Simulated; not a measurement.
# LaCrAsO (LaCrAsO): the cost of one run

Method: DFT PBE+U (U_eff = 3.7 eV on Cr 3d), scalar-relativistic, plane waves, PAW.

These runs use a low cutoff (300 eV) and a coarse mesh on purpose, to show what cheap settings give: their numbers aren't properties of the material.

## (1) The structure to begin with

It takes space group P4/nmm (No. 129, tetragonal). Conventional cell: a = 4.041 Å, b = 4.041 Å, c = 8.986 Å, α = 90.00°, β = 90.00°, γ = 90.00°. Around La (site symmetry 4mm) lie 4 O at 2.36 Å. Around Cr (site symmetry -4m2) lie 4 As at 2.49 Å and 4 Cr at 2.86 Å. As (site symmetry 4mm) is surrounded by 4 Cr at 2.49 Å. O (site symmetry -4m2) is surrounded by 4 La at 2.36 Å.

Coordinates:

```cif
data_structure
_symmetry_space_group_name_H-M 'P 1'
_symmetry_Int_Tables_number 1
_cell_length_a 4.0412
_cell_length_b 4.0412
_cell_length_c 8.9863
_cell_angle_alpha 90.000
_cell_angle_beta 90.000
_cell_angle_gamma 90.000
_cell_volume 146.76
loop_
_atom_site_label
_atom_site_type_symbol
_atom_site_fract_x
_atom_site_fract_y
_atom_site_fract_z
_atom_site_occupancy
La1 La 0.50000 0.00000 0.13650 1
La2 La 0.00000 0.50000 0.86350 1
Cr1 Cr 0.00000 0.00000 0.50000 1
Cr2 Cr 0.50000 0.50000 0.50000 1
As1 As 0.50000 0.00000 0.66250 1
As2 As 0.00000 0.50000 0.33750 1
O1 O 0.00000 0.00000 0.00000 1
O2 O 0.50000 0.50000 0.00000 1
```

Starting moments: Cr 4.00 μB.

## (2) First run, at the start cell

input.yaml reads:

```yaml
crystal:
  lattice:
    - [4.0412, 0.0, 0.0]
    - [0.0, 4.0412, 0.0]
    - [0.0, 0.0, 8.9863]
  atoms:
    - { symbol: La, position: [0.5, 0.0, 0.1365] }
    - { symbol: La, position: [0.0, 0.5, 0.8635] }
    - { symbol: Cr, position: [0.0, 0.0, 0.5], spin: 4.0 }
    - { symbol: Cr, position: [0.5, 0.5, 0.5], spin: 4.0 }
    - { symbol: As, position: [0.5, 0.0, 0.6625] }
    - { symbol: As, position: [0.0, 0.5, 0.3375] }
    - { symbol: O, position: [0.0, 0.0, 0.0] }
    - { symbol: O, position: [0.5, 0.5, 0.0] }
basis:
  ecutwfc: 300
  ecutrho_ratio: 4
kpoints:
  mp_grid: { grid: [4, 4, 2] }
hamiltonian:
  xc: pbe
  hubbard: { sites: [{ species: Cr, l: d, u_eff: 3.7 }] }
scf:
  occupations: { method: gaussian, width: 0.05 }
output:
  forces: true
  stress: true
  eigenvalues: true
  populations: true
  hubbard: { sites: [{ species: La, l: f }, { species: Cr, l: d }] }
magnetization:
  spin_polarized: true
```

Run with:

```bash
$ dft run input.yaml --threads 2 --pin off --max-ram 5120MiB --backend cpu --events-out ev --progress --plain --runs-dir out
```

Q: Estimate wall time and peak memory on 2 threads of Intel Xeon Platinum 8259CL at 2.50GHz (Skylake/Cascade Lake), shared host.

About 49 s, with a peak of 0.88 GiB.
